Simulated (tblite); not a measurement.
**A workflow on CH4BNO (SMILES NBC=O)**

We compute a structure relaxation (GFN2-xTB), then a geometry optimisation, then a structure relaxation of CH4BNO. The setting varied is the fmax. 

The results are computed with tblite 0.8.0.

11 further runs of the same task are left out: 11 set aside as unsound or not needed.

### 1 The structure to begin with

The species is CH4BNO (8 atoms), meant as a singlet with charge 0. As SMILES, `NBC=O`. The shape is that of a GFN2-xTB optimisation. This is one conformer, not always the lowest. The run starts from this shape.

Bond lengths: N1–B2 1.374 Å, B2–C3 1.588 Å, C3–O4 1.210 Å, N1–H5 1.007 Å, N1–H6 1.007 Å, B2–H7 1.171 Å, C3–H8 1.122 Å. Angles: N1–B2–C3 119.9°, B2–C3–O4 128.5°, N1–B2–H7 120.8°, C3–B2–H7 119.3°, B2–N1–H5 124.0°, B2–N1–H6 123.4°, B2–C3–H8 113.8°, O4–C3–H8 117.8°, H5–N1–H6 112.6°.

### 2 A structure relaxation at GFN2-xTB (run 4)

molecule.xyz reads:

```xyz
8

N     -0.683050     1.019710    -0.364600
B      0.232410     0.005160    -0.506410
C      0.522640    -0.975580     0.707890
O      1.178760    -0.767580     1.702520
H     -0.929520     1.661810    -1.100320
H     -1.162070     1.218040     0.498990
H      0.778870    -0.169770    -1.526980
H      0.061960    -1.991800     0.588910
```

run.py reads:

```python
"""GFN2-xTB geometry optimisation with ASE"""
import json
import numpy as np
from ase.io import read
from tblite.ase import TBLite
from ase.units import kcal, mol as mol_
from ase.units import Debye
from ase.optimize import BFGS

molecule = read("molecule.xyz")
start = molecule.get_positions()

molecule.calc = TBLite(method="GFN2-xTB", charge=0, multiplicity=1, verbosity=0)
opt = BFGS(molecule, trajectory="opt.traj", logfile="-")
done = opt.run(fmax=0.05, steps=400)
print("converged:", done, "after", opt.nsteps, "steps")
print(f"Energy: {molecule.get_potential_energy() / (kcal / mol_):.6f} kcal/mol")
print(f"Dipole: {np.linalg.norm(molecule.get_dipole_moment()) / Debye:.4f} D")
for a, q in zip(molecule, molecule.get_charges()):
    print(f"{a.symbol}{a.index + 1} {q:+.4f}")
print("Final positions (angstrom):")
for a in molecule:
    print(f"{a.symbol:<2} {a.x:12.6f} {a.y:12.6f} {a.z:12.6f}")
print(f"largest displacement {np.linalg.norm(molecule.positions - start, axis=1).max():.4f} angstrom")
json.dump(dict(energy=molecule.get_potential_energy(), forces=molecule.get_forces().tolist(), dipole=molecule.get_dipole_moment().tolist(), charges=molecule.get_charges().tolist(),
               symbols=molecule.get_chemical_symbols(), start=start.tolist(), final=molecule.positions.tolist(), success=bool(done)), open("results.json", "w"))
```

Started as:

```sh
python run.py
```

Output:

```text
Step     Time          Energy          fmax
BFGS:    0 hh:mm:ss     -336.955434        0.016205
converged: True after 0 steps
Energy: -7770.376969 kcal/mol
Dipole: 4.0635 D
N1 -0.2899
B2 +0.2222
C3 +0.1337
O4 -0.3383
H5 +0.1710
H6 +0.1717
H7 -0.0737
H8 +0.0031
Final positions (angstrom):
N     -0.683050     1.019710    -0.364600
B      0.232410     0.005160    -0.506410
C      0.522640    -0.975580     0.707890
O      1.178760    -0.767580     1.702520
H     -0.929520     1.661810    -1.100320
H     -1.162070     1.218040     0.498990
H      0.778870    -0.169770    -1.526980
H      0.061960    -1.991800     0.588910
largest displacement 0.0000 angstrom
```

Wall time 1.4 s (1 thread of Intel Xeon at 2.50GHz (Skylake/Cascade Lake), shared host).

### 3 A geometry optimisation at GFN2-xTB (run 5)

start.xyz reads:

```xyz
8

N     -0.683050     1.019710    -0.364600
B      0.232410     0.005160    -0.506410
C      0.522640    -0.975580     0.707890
O      1.178760    -0.767580     1.702520
H     -0.929520     1.661810    -1.100320
H     -1.162070     1.218040     0.498990
H      0.778870    -0.169770    -1.526980
H      0.061960    -1.991800     0.588910
```

xtb_job.py reads:

```python
import json
import numpy as np
from ase.io import read
from tblite.ase import TBLite
from ase.units import Hartree
from ase.units import Debye
from ase.optimize import BFGS

system = read("start.xyz")
start = system.get_positions()

system.calc = TBLite(method="GFN2-xTB", verbosity=0)
opt = BFGS(system, trajectory="opt.traj", logfile="-")
done = opt.run(fmax=0.02, steps=400)
print("converged:", done, "after", opt.nsteps, "steps")
print(f"Potential energy: {system.get_potential_energy() / Hartree:.6f} Eh")
print(f"Dipole: {np.linalg.norm(system.get_dipole_moment()) / Debye:.4f} D")
print("Charges:", np.round(system.get_charges(), 4))
print("Final positions (angstrom):")
for a in system:
    print(f"{a.symbol:<2} {a.x:12.6f} {a.y:12.6f} {a.z:12.6f}")
print(f"largest displacement {np.linalg.norm(system.positions - start, axis=1).max():.4f} angstrom")
json.dump(dict(energy=system.get_potential_energy(), forces=system.get_forces().tolist(), dipole=system.get_dipole_moment().tolist(), charges=system.get_charges().tolist(),
               symbols=system.get_chemical_symbols(), start=start.tolist(), final=system.positions.tolist(), success=bool(done)), open("results.json", "w"))
```

Started as:

```sh
python xtb_job.py
```

Output:

```text
Step     Time          Energy          fmax
BFGS:    0 hh:mm:ss     -336.955434        0.016205
converged: True after 0 steps
Potential energy: -12.382884 Eh
Dipole: 4.0635 D
Charges: [-0.2899  0.2222  0.1337 -0.3383  0.171   0.1717 -0.0737  0.0031]
Final positions (angstrom):
N     -0.683050     1.019710    -0.364600
B      0.232410     0.005160    -0.506410
C      0.522640    -0.975580     0.707890
O      1.178760    -0.767580     1.702520
H     -0.929520     1.661810    -1.100320
H     -1.162070     1.218040     0.498990
H      0.778870    -0.169770    -1.526980
H      0.061960    -1.991800     0.588910
largest displacement 0.0000 angstrom
```

Wall time 1.5 s (1 thread of Intel Xeon at 2.50GHz (Skylake/Cascade Lake), shared host).

### 4 A structure relaxation at GFN2-xTB (run 6)

start.xyz is that of step 3.

run.py reads:

```python
import json
import numpy as np
from ase.io import read
from tblite.ase import TBLite
from ase.units import Hartree
from ase.units import Debye
from ase.optimize import BFGS

system = read("start.xyz")
start = system.get_positions()

system.calc = TBLite(method="GFN2-xTB", multiplicity=1, verbosity=0)
opt = BFGS(system, trajectory="opt.traj", logfile="-")
done = opt.run(fmax=0.005, steps=400)
print("converged:", done, "after", opt.nsteps, "steps")
print(f"Potential energy: {system.get_potential_energy() / Hartree:.6f} Eh")
print(f"Dipole: {np.linalg.norm(system.get_dipole_moment()) / Debye:.4f} D")
for a, q in zip(system, system.get_charges()):
    print(f"{a.symbol}{a.index + 1} {q:+.4f}")
print("Final positions (angstrom):")
for a in system:
    print(f"{a.symbol:<2} {a.x:12.6f} {a.y:12.6f} {a.z:12.6f}")
print(f"largest displacement {np.linalg.norm(system.positions - start, axis=1).max():.4f} angstrom")
json.dump(dict(energy=system.get_potential_energy(), forces=system.get_forces().tolist(), dipole=system.get_dipole_moment().tolist(), charges=system.get_charges().tolist(),
               symbols=system.get_chemical_symbols(), start=start.tolist(), final=system.positions.tolist(), success=bool(done)), open("results.json", "w"))
```

Started as:

```sh
python run.py
```

Output:

```text
Step     Time          Energy          fmax
BFGS:    0 hh:mm:ss     -336.955434        0.016205
BFGS:    1 hh:mm:ss     -336.955437        0.017800
BFGS:    2 hh:mm:ss     -336.955440        0.006506
BFGS:    3 hh:mm:ss     -336.955443        0.004540
converged: True after 3 steps
Potential energy: -12.382884 Eh
Dipole: 4.0624 D
N1 -0.2899
B2 +0.2222
C3 +0.1338
O4 -0.3382
H5 +0.1710
H6 +0.1717
H7 -0.0736
H8 +0.0029
Final positions (angstrom):
N     -0.683148     1.019473    -0.364545
B      0.232677     0.005282    -0.506573
C      0.523055    -0.975597     0.707687
O      1.178496    -0.767480     1.702569
H     -0.929470     1.661734    -1.100142
H     -1.162156     1.218302     0.498991
H      0.778764    -0.169780    -1.526992
H      0.061783    -1.991945     0.589005
largest displacement 0.0005 angstrom
```

It took 1.5 s on 1 thread of Intel Xeon at 2.50GHz (Skylake/Cascade Lake), shared host.

The path in brief:

| step | energy from the first frame kept (eV) | largest force (eV/Å) |
| --- | --- | --- |
| 0 | 0.0000 | 0.0162 |
| 1 | 0.0000 | 0.0178 |
| 2 | 0.0000 | 0.0065 |
| 3 | 0.0000 | 0.0045 |

### 5 Results

| quantity | value |
| --- | --- |
| run 4, GFN2-xTB: total energy at the end | -12.38288 Eh |
| run 4, GFN2-xTB: dipole moment | 4.06 D |
| run 5, GFN2-xTB: total energy at the end | -12.38288 Eh |
| run 6, GFN2-xTB: total energy at the end | -12.38288 Eh |

In words: Mulliken charges (run 4, GFN2-xTB) run from -0.34 on O4 to +0.22 on B2. The optimisation (run 6, GFN2-xTB) took 3 steps and changed the energy by -0.000 eV. Mulliken charges (run 6, GFN2-xTB) run from -0.34 on O4 to +0.22 on B2.
